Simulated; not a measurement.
This session for a rigid scan of one bond length of B2H4SSi, SMILES S[SiH]1BB1 with the program, Python API holds a mistake.

Run as a notebook:

In [1]:
```python
import dft
import numpy as np

GEOMETRY = '''
S    -1.51890    0.79020   -1.33930
Si   -0.27760    0.48780    0.32550
B     1.16530   -0.56880   -0.11820
B    -0.07800   -1.29850    0.79540
H    -0.79580    1.92460   -1.79900
H    -0.09940    1.52120    1.37470
H     2.28570   -0.67440   -0.60830
H    -0.58920   -2.23920    1.31340
'''
```

In [2]:
```python
system = dft.Crystal.molecule()
for line in GEOMETRY.strip().splitlines():
    symbol, *xyz = line.split()
    system = system.atom(symbol, [float(v) for v in xyz])
```

In [3]:
```python
symbols = [site.symbol for site in system.cartesian_sites]
start = np.array([site.position_ang for site in system.cartesian_sites])
axis = (start[7] - start[3]) / np.linalg.norm(start[7] - start[3])
moving = [7]
lengths, energies = [1.01, 1.09, 1.19, 1.31, 1.49, 1.78, 2.14, 2.62], []
for length in lengths:
    xyz = start.copy()
    xyz[moving] += (length - np.linalg.norm(start[7] - start[3])) * axis
    point = dft.Crystal.molecule()
    for symbol, place in zip(symbols, xyz):
        point = point.atom(symbol, place.tolist())
    job = point.calculation()
    job = job.basis(gaussian='6-31G*')
    job = job.functional('r2scan0')
    job = job.charge(0.5)
    rep = job.run().report
    energies.append(rep['free_energy_ev'])
    print(f'r = {length:6.3f} A  E = {energies[-1]:.5f} eV  <S^2> = {abs(rep["mean_field"]["state"]["spin_squared"]):.3f}')
```
```text
Traceback (most recent call last):
  File "<cell 3>", line 16, in <module>
    rep = job.run().report
          ~~~~~~~^^
  ...
dft.RefusalError: invalid value for `total_charge`: a molecule in open space takes a whole number
```

Find the fault and give the corrected session.

The fault: a molecule's charge must be whole. The change:

```diff
--- before
+++ after
@@
     job = job.functional('r2scan0')
-    job = job.charge(0.5)
     rep = job.run().report
```

Notebook, run cell by cell (the value of a cell's last expression is shown):

(earlier cells as before)

**Cell 3**
```python
symbols = [site.symbol for site in system.cartesian_sites]
start = np.array([site.position_ang for site in system.cartesian_sites])
axis = (start[7] - start[3]) / np.linalg.norm(start[7] - start[3])
moving = [7]
lengths, energies = [1.01, 1.09, 1.19, 1.31, 1.49, 1.78, 2.14, 2.62], []
for length in lengths:
    xyz = start.copy()
    xyz[moving] += (length - np.linalg.norm(start[7] - start[3])) * axis
    point = dft.Crystal.molecule()
    for symbol, place in zip(symbols, xyz):
        point = point.atom(symbol, place.tolist())
    job = point.calculation()
    job = job.basis(gaussian='6-31G*')
    job = job.functional('r2scan0')
    rep = job.run().report
    energies.append(rep['free_energy_ev'])
    print(f'r = {length:6.3f} A  E = {energies[-1]:.5f} eV  <S^2> = {abs(rep["mean_field"]["state"]["spin_squared"]):.3f}')
```
Output:
```text
r =  1.010 A  E = -20122.30502 eV  <S^2> = 0.000
r =  1.090 A  E = -20122.70940 eV  <S^2> = 0.000
r =  1.190 A  E = -20122.84916 eV  <S^2> = 0.000
r =  1.310 A  E = -20122.68875 eV  <S^2> = 0.000
r =  1.490 A  E = -20122.11357 eV  <S^2> = 0.000
r =  1.780 A  E = -20120.94783 eV  <S^2> = 0.000
r =  2.140 A  E = -20119.61280 eV  <S^2> = 0.000
r =  2.620 A  E = -20118.27998 eV  <S^2> = 0.000
```

**Cell 4**
```python
print('energy above the lowest point (eV):', [round(e - min(energies), 3) for e in energies])
```
Output:
```text
energy above the lowest point (eV): [0.544, 0.14, 0.0, 0.16, 0.736, 1.901, 3.236, 4.569]
```

Caveats:
- Total energies depend on the basis set; only differences at equal settings carry meaning.
- The rest of the molecule is held rigid at a force-field or estimated start geometry, and the basis set is modest; single-reference methods fail as a bond breaks.
- The orbitals are restricted, so S² is zero by construction.
- Toward dissociation an unrestricted state can lie under the restricted one, by tenths of an eV for polar bonds under a functional and by 1 to 2 eV or more for others.
- Finished in 40 s on 1 thread of Arm Neoverse V2 (shared host), peak memory 0.23 GiB.
